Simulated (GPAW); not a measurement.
# MoSe (P3m1) in GPAW: convergence with plane-wave cutoff (eV)

Aim: find how far plane-wave cutoff (eV) must go before the results for MoSe settle, at PBE. This setting moves, with any that are tied to it; all else stays.

Everything below comes from runs of GPAW 26.7.0. Logs are shortened: lines on timing, memory, paths and dates and some standing lists are left out, and cuts for length are marked. The log counts tension as positive stress, the text compression.

### Step 1. The structure

Symmetry: P3m1, No. 156, trigonal system. The conventional cell has a = 3.471 Å, b = 3.471 Å, c = 4.373 Å, α = 90.00°, β = 90.00°, γ = 120.00°. Mo (site symmetry 3m) has 3 Se at 2.04 Å as nearest neighbours. Se (site symmetry 3m) is surrounded by 3 Mo at 2.04 Å.

The cell was built by a generator and needn't be a form met in nature.

### Step 2. With plane-wave cutoff (eV) 200

run.py

```python
from ase import Atoms
from ase.dft.bandgap import bandgap
from ase.io import write
from ase.units import GPa
from gpaw import GPAW, PW

atoms = Atoms(['Mo', 'Se'],
              cell=[[3.4706685925, 0.0, 0.0],
                    [-1.7353342963, 3.0056871692, 0.0],
                    [0.0, 0.0, 4.37279534]],
              scaled_positions=[[0.66666667, 0.33333333, 0.02544455],
                                [0.3333333367, 0.6666666633, 0.11843047]],
              pbc=True)

calc = GPAW(mode=PW(200),
            xc='PBE',
            kpts={'size': (7, 7, 5), 'gamma': True},
            occupations={'name': 'fermi-dirac', 'width': 0.05},
            nbands=20,
            convergence={'density': 1e-05, 'energy': 1e-05},
            maxiter=100,
            txt='gpaw.txt')
atoms.calc = calc
energy = atoms.get_potential_energy()
forces = atoms.get_forces()
stress = atoms.get_stress()
calc.write('gs.gpw')
write('result.traj', atoms)
print(f'Energy: {energy:.6f} eV')
print('Forces (eV/A):')
print(forces.round(4))
print('Stress (GPa):', (stress / GPa).round(3))
print('Fermi level:', round(calc.get_fermi_level(), 4), 'eV')
print(f'Gap: {bandgap(calc)[0]:.4f} eV, direct: {bandgap(calc, direct=True)[0]:.4f} eV')
```

Potentials or basis: GPAW PAW data sets (gpaw-data 1.2.1), pw.

The run is started by

```
$ OMP_NUM_THREADS=1 python run.py
```

gpaw.txt:

```text
__  _  _
 | _ |_)|_||  |
 |__||  | ||/\| - 26.7.0

Input parameters:
  mode=PW(ecut=200.0),
  convergence={'density': 1e-05, 'energy': 1e-05},
  kpts=MonkhorstPack(size=(7, 7, 5), gamma=True),
  maxiter=100,
  nbands=20,
  occupations=Occupations(name='fermi-dirac', width=0.05),
  xc=XC(name='PBE')

Diagonalizing LCAO Hamiltonian
Converting LCAO to pw mode

        Se

           Mo

Atoms  # Å, Bohr magnetons
|   | symbol |        x |        y |        z |    initial magnetic moments |
|---|--------|----------|----------|----------|-----------------------------|
| 0 |     Mo | 1.735334 | 1.001896 | 0.111264 | ( 0.0000,  0.0000,  0.0000) |
| 1 |     Se | 0.000000 | 2.003791 | 0.517872 | ( 0.0000,  0.0000,  0.0000) |

Unit cell  # Å
| periodic |         x |        y |        z |  lengths |     angles |
|----------|-----------|----------|----------|----------|------------|
|      yes |  3.470669 | 0.000000 | 0.000000 | 3.470669 |  90.000000 |
|      yes | -1.735334 | 3.005687 | 0.000000 | 3.470669 |  90.000000 |
|      yes |  0.000000 | 0.000000 | 4.372795 | 4.372795 | 120.000000 |

Number of symmetries: 6
Symmetry operations  # r_c * U_cc + t_c -> r_c
|   | kind |            matrix            |
|---|------|------------------------------|
| 0 |  σ   |  1, 1, 0,  0,-1, 0,  0, 0, 1 |
| 1 |  E   |  1, 0, 0,  0, 1, 0,  0, 0, 1 |
| 2 |  C3  |  0, 1, 0, -1,-1, 0,  0, 0, 1 |
| 3 |  σ   |  0,-1, 0, -1, 0, 0,  0, 0, 1 |
| 4 |  σ   | -1, 0, 0,  1, 1, 0,  0, 0, 1 |
| 5 |  C3  | -1,-1, 0,  1, 0, 0,  0, 0, 1 |

BZ-sampling:
  Number of BZ points: 245
  Number of IBZ points: 32

  Monkhorst-Pack size: [7, 7, 5]
  Monkhorst-Pack shift: [0, 0, 0]

K-points  # in reciprocal-cell coordinates
|     |                                coordinates |     weight |
|-----|--------------------------------------------|------------|
|   0 | (  0.00000000,   0.00000000,   0.00000000) | 0.00408163 |
|   1 | (  0.00000000,   0.00000000,   0.20000000) | 0.00816327 |
|   2 | (  0.00000000,   0.00000000,   0.40000000) | 0.00816327 |
|   3 | (  0.14285714,   0.00000000,  -0.40000000) | 0.02448980 |
|   4 | (  0.14285714,   0.00000000,  -0.20000000) | 0.02448980 |
|   5 | (  0.14285714,   0.00000000,   0.00000000) | 0.02448980 |
|   6 | (  0.14285714,   0.00000000,   0.20000000) | 0.02448980 |
|   7 | (  0.14285714,   0.00000000,   0.40000000) | 0.02448980 |
|   8 | (  0.28571429,  -0.14285714,   0.00000000) | 0.02448980 |
|   9 | (  0.28571429,  -0.14285714,   0.20000000) | 0.04897959 |
| ... |                                            |            |
|  31 | (  0.42857143,   0.42857143,   0.40000000) | 0.04897959 |

Plane wave coefficients: 300
Cutoff: 200.0 eV

Spin-components: 1 (collinear spins)
Bands:           20
Projectors:      11
Spin-degeneracy: 2
Datatype:        complex128

Parallelization:
  kpt:    1
  domain: 1
  band:   1

Density:
  Valence electrons: 20.0
  Components: 1
  Grid points: [12 12 15]
  Charge: 0.0  # |e|

Potential:
  Grid points: [12 12 15]

species:
  Mo:
    name:    Molybdenum
    Z:       42.0
    valence: 14
    core:    28
    charge:  0.0  # [|e|]
    compensation charges:
      type: gauss
      rc: 0.38  # [Å]
      lmax: 2
    cutoffs:
      filter: 2.16  # [Å]
      core: 1.42  # [Å]
    projectors
    | kind |    occ | energy [eV] | rcut [Å] |
    |------|--------|-------------|----------|
    |   4s |  2.000 |     -64.307 |    1.238 |
    |   5s |  1.000 |      -4.084 |    1.238 |
    |   4p |  6.000 |     -38.491 |    1.296 |
    |   5p |  0.000 |      -1.044 |    1.296 |
    |   4d |  5.000 |      -3.754 |    1.296 |
    |    d |        |      23.458 |    1.296 |

    Using partial waves for Mo as LCAO basis

  Se:
    name:    Selenium
    Z:       34.0
    valence: 6
    core:    28
    charge:  0.0  # [|e|]
    compensation charges:
      type: gauss
      rc: 0.27  # [Å]
      lmax: 2
    cutoffs:
      filter: 1.77  # [Å]
      core: 2.67  # [Å]
    projectors
    | kind |    occ | energy [eV] | rcut [Å] |
    |------|--------|-------------|----------|
    |   4s |  2.000 |     -17.277 |    0.847 |
    |   4p |  4.000 |      -6.512 |    1.005 |
    |    s |        |       9.935 |    0.847 |
    |    p |        |      20.699 |    1.005 |
    |    d |        |       0.000 |    0.847 |

    Using partial waves for Se as LCAO basis

Reference energy: -176237.604762  # eV

eigensolver:
  PPCG
  Converge bands: occupied
  niter=2

density mixing:
  MSR1-Mixer
  Pratt-step length: 0.05
  Maximum mixing coefficient: 0.75
  Old densities: 10
  SVD Regularization: 0.005
  Good broyden scale: 1.0
  Trust region scale: 1.0
  Backstep threshold: 4.0
  History deletion threshold: 6.0
  Fourier metric: weight=20.0, sigma=0.015

occupation numbers:
  Fermi-Dirac:
    width: 0.0500  # eV

poisson solver:
  ecut: 1600.0  # eV

xc functional:
  name: PBE with 2 nearest neighbor stencil

convergence criteria:
- Maximum integral of absolute [dens]ity change: 1e-05 electrons / valence electron
- Maximum [total energy] change in last 3 cyles: 1e-05 eV / valence electron
- Maximum integral of absolute [eigenst]ate change: 4e-08 eV^2 / valence electron
maximum number of iterations: 100

SCF iterations
|iter     | |      energy | eigst |  dens |
|---------|-|-------------|-------|-------|
|iter:   1| |   -7.525472 | +0.23 |       |
|iter:   2| |   -7.418352 | -2.10 | -1.15 |
|iter:   3| |   -7.103993 | -1.67 | -1.20 |
|iter:   4| |   -7.106908 | -3.13 | -1.71 |
|iter:   5| |   -7.109231 | -3.72 | -2.10 |
|iter:   6| |   -7.109202 | -4.82 | -2.68 |
|iter:   7| |   -7.109287c| -5.62 | -3.07 |
|iter:   8| |   -7.109281c| -7.13 | -3.76 |
|iter:   9| |   -7.109281c| -8.10c| -4.27 |
|iter:  10| |   -7.109281c| -8.24c| -4.85 |
|iter:  11| |   -7.109281c| -8.69c| -5.20c|

Converged in 11 steps
Energy contributions relative to reference atoms: (reference = -176237.604762)

Energy contributions:
  Kinetic:          97.689851
  Coulomb:         -83.830338
  Zero:              0.277578
  External:          0.000000
  Xc:              -21.227628
  Entropy:          -0.037488
  Spinorbit:         0.000000
  ----------------------------
  Free energy:      -7.128025
  Extrapolated:     -7.109281

dipole moment: (0.636022, -0.367192, -20.330851)  # |e|*Ang

Fermi level: 7.068
Eigenvalues  # (at kpt = [0.000, 0.000, 0.000])
| band index |      eig [eV] | occ [0-2] |
|------------|---------------|-----------|
|          0 |       -53.130 |     2.000 |
|          1 |       -27.745 |     2.000 |
|          2 |       -27.745 |     2.000 |
|          3 |       -27.049 |     2.000 |
|          4 |        -8.338 |     2.000 |
|          5 |         0.618 |     2.000 |
[... 9 lines left out ...]
|         15 |        18.795 |     0.000 |
|         16 |        18.795 |     0.000 |
|        ... |               |           |
|         19 |        22.256 |     0.000 |

No gap
No difference between direct/indirect transitions

Forces  # eV/Ang
|       x |       y |        z |
|---------|---------|----------|
| 0.00000 | 0.00000 | -6.21585 |  # Mo   0
| 0.00000 | 0.00000 |  6.21487 |  # Se   1

Stress tensor  # eV/Ang^3
|         x |         y |        z |
|-----------|-----------|----------|
| -0.604085 | -0.000000 | 0.000000 |
| -0.000000 | -0.604085 | 0.000000 |
|  0.000000 |  0.000000 | 0.023909 |

# Writing to gs.gpw (mode='')
```

stdout:

```text
Energy: -7.109281 eV
Forces (eV/A):
[[ 0.      0.     -6.2159]
 [ 0.      0.      6.2149]]
Stress (GPa): [-96.785 -96.785   3.831   0.      0.     -0.   ]
Fermi level: 7.0683 eV
Gap: 0.0000 eV, direct: 0.0000 eV
```

Run time: 6.1 s. Hardware: 1 thread of Arm Neoverse V1, shared host; peak memory 0.12 GiB.

Results:

```
Free energy            : -7.1280 eV
Pressure               : 63.2 GPa
Largest force          : 6.216 eV/Å
Band gap on the k mesh : none (metal or under the smearing width)
```

### Step 3. With plane-wave cutoff (eV) 250

run.py: that of step 2 with these lines changed.

```diff
@@ -14,3 +14,3 @@
 
-calc = GPAW(mode=PW(200),
+calc = GPAW(mode=PW(250),
             xc='PBE',
```

Potentials or basis: GPAW PAW data sets (gpaw-data 1.2.1), pw.

The run is started by

```
$ OMP_NUM_THREADS=1 python run.py
```

Run time: 7 s. Hardware: 1 thread of Arm Neoverse V1, shared host; peak memory 0.13 GiB.

What came out:

| Item | Value |
| --- | --- |
| Free energy | -7.6486 eV |
| Pressure | 63.3 GPa |
| Largest force | 6.198 eV/Å |
| Band gap on the k mesh | none (metal or under the smearing width) |

### Step 4. With plane-wave cutoff (eV) 300

run.py: that of step 3 with these lines changed.

```diff
@@ -14,3 +14,3 @@
 
-calc = GPAW(mode=PW(250),
+calc = GPAW(mode=PW(300),
             xc='PBE',
```

The run is started by

```
$ OMP_NUM_THREADS=1 python run.py
```

Wall time 8.7 s (1 thread of Arm Neoverse V1, shared host); peak memory 0.13 GiB.

Results:

| Quantity | Value |
| --- | --- |
| Free energy | -8.0097 eV |
| Pressure | 64.9 GPa |
| Largest force | 6.184 eV/Å |
| Band gap on the k mesh | none (metal or under the smearing width) |

### Step 5. With plane-wave cutoff (eV) 350

run.py: that of step 4 with these lines changed.

```diff
@@ -14,3 +14,3 @@
 
-calc = GPAW(mode=PW(300),
+calc = GPAW(mode=PW(350),
             xc='PBE',
```

The run is started by

```
$ OMP_NUM_THREADS=1 python run.py
```

Wall time 9.1 s (1 thread of Arm Neoverse V1, shared host); peak memory 0.13 GiB.

Results:

```
Free energy            : -8.1849 eV
Pressure               : 66.6 GPa
Largest force          : 6.175 eV/Å
Band gap on the k mesh : none (metal or under the smearing width)
```

### Step 6. With plane-wave cutoff (eV) 400

run.py: that of step 5 with these lines changed.

```diff
@@ -14,3 +14,3 @@
 
-calc = GPAW(mode=PW(350),
+calc = GPAW(mode=PW(400),
             xc='PBE',
```

Potentials or basis: GPAW PAW data sets (gpaw-data 1.2.1), pw.

The run is started by

```
$ OMP_NUM_THREADS=1 python run.py
```

It took 15 s on 1 thread of Arm Neoverse V1, shared host; peak memory 0.14 GiB.

Results:

| Quantity | Value |
| --- | --- |
| Free energy | -8.2545 eV |
| Pressure | 67.6 GPa |
| Largest force | 6.168 eV/Å |
| Band gap on the k mesh | none (metal or under the smearing width) |

### Step 7. With plane-wave cutoff (eV) 500

run.py: that of step 6 with these lines changed.

```diff
@@ -14,3 +14,3 @@
 
-calc = GPAW(mode=PW(400),
+calc = GPAW(mode=PW(500),
             xc='PBE',
```

The run is started by

```
$ OMP_NUM_THREADS=1 python run.py
```

Run time: 16 s. Hardware: 1 thread of Arm Neoverse V1, shared host; peak memory 0.15 GiB.

It converged, with:

- Free energy: -8.2856 eV
- Pressure: 68.2 GPa
- Largest force: 6.165 eV/Å
- Band gap on the k mesh: none (metal or under the smearing width)

### Step 8. With plane-wave cutoff (eV) 600

run.py: that of step 7 with these lines changed.

```diff
@@ -14,3 +14,3 @@
 
-calc = GPAW(mode=PW(500),
+calc = GPAW(mode=PW(600),
             xc='PBE',
```

The run is started by

```
$ OMP_NUM_THREADS=1 python run.py
```

Wall time 15 s (1 thread of Arm Neoverse V1, shared host); peak memory 0.16 GiB.

It converged, with:

```yaml
Free_energy: -8.2909 eV
Pressure: 68.2 GPa
Largest_force: 6.164 eV/Å
Band_gap_on_the_k_mesh: none (metal or under the smearing width)
```

### Step 9. With plane-wave cutoff (eV) 800

run.py: that of step 8 with these lines changed.

```diff
@@ -14,3 +14,3 @@
 
-calc = GPAW(mode=PW(600),
+calc = GPAW(mode=PW(800),
             xc='PBE',
```

Potentials or basis: GPAW PAW data sets (gpaw-data 1.2.1), pw.

The run is started by

```
$ OMP_NUM_THREADS=1 python run.py
```

It took 30 s on 1 thread of Arm Neoverse V1, shared host; peak memory 0.18 GiB.

It converged, with:

- Free energy: -8.2941 eV
- Pressure: 68.3 GPa
- Largest force: 6.163 eV/Å
- Band gap on the k mesh: none (metal or under the smearing width)

### Step 10. With plane-wave cutoff (eV) 1000

run.py: that of step 9 with these lines changed.

```diff
@@ -14,3 +14,3 @@
 
-calc = GPAW(mode=PW(800),
+calc = GPAW(mode=PW(1000),
             xc='PBE',
```

The run is started by

```
$ OMP_NUM_THREADS=1 python run.py
```

Wall time 38 s (1 thread of Arm Neoverse V1, shared host); peak memory 0.21 GiB.

The run converged. Its results:

* Free energy: -8.2949 eV
* Pressure: 68.3 GPa
* Largest force: 6.163 eV/Å
* Band gap on the k mesh: none (metal or under the smearing width)

### Step 11. Summary

```tsv
plane-wave cutoff (eV)	energy less the tightest run, at zero smearing (meV/atom)	pressure (GPa)	largest force (eV/Å)	SCF cycles	CPU time (s)	peak memory (GiB)
200	583.45	63.25	6.216	11	6.1	0.12
250	323.16	63.29	6.198	11	7	0.13
300	142.58	64.90	6.184	11	8.7	0.13
350	54.96	66.60	6.175	11	9.1	0.13
400	20.17	67.61	6.168	11	14	0.14
500	4.63	68.18	6.165	11	16	0.15
600	2.00	68.24	6.164	11	15	0.16
800	0.38	68.25	6.163	11	30	0.18
1000	0.00	68.26	6.163	11	38	0.21
```

Against the tightest run, the energy stays within 1 meV/atom from 800 on; the pressure stays within 0.1 GPa from 500 on; the largest force stays within 0.005 eV/Å from 500 on. The tightest run that finished is the yardstick and may itself not be fully converged.

Caveats: the pressure on the cell as given is tens of GPa; this functional lacks dispersion, which binds the layers, so the pressure and a relaxed spacing across them are unreliable; forces of over 1 eV/Å show positions far from the minimum, so gaps and moduli don't describe the material at rest.
